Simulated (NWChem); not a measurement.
Molecule: 2,3,3,3-tetrafluoropropene (C$_{3}$H$_{2}$F$_{4}$); SMILES C(F)(C(F)(F)F)=C

```xyz
9

C     -1.2579     1.5822     0.0008
C     -0.1147     0.9128     0.0003
F      1.0736     1.5019    -0.0014
C      0.0216    -0.5880     0.0000
F      0.6808    -1.0020    -1.0814
F      0.7034    -1.0001     1.0679
F     -1.1712    -1.1760     0.0128
H     -2.2040     1.0433     0.0024
H     -1.2557     2.6732    -0.0001
```
Atoms are numbered in this order, from 1.

Program: NWChem. Pople sets run with spherical d functions. The geometry was optimised at PBE0/def2-SVP. B3LYP is NWChem's, with the RPA form of VWN correlation. GIAO values for the isolated, static molecule; σ is the absolute isotropic shielding, δ = σ(reference) − σ with the isolated reference molecule computed at the same levels (13C: tetramethylsilane, 19F: trichlorofluoromethane, 1H: tetramethylsilane).

### Question
Predict the results for B3LYP/6-311G**. Quantities: δ C1 (ppm); δ C2 (ppm); δ F3 (ppm); δ C4 (ppm); δ F5 (rotor mean) (ppm); δ H8 (ppm); δ H9 (ppm).

### Answer
- δ C1 (ppm): 99.4
- δ C2 (ppm): 162.2
- δ F3 (ppm): -129.1
- δ C4 (ppm): 122.7
- δ F5 (rotor mean) (ppm): -98.3
- δ H8 (ppm): 5.21
- δ H9 (ppm): 5.06
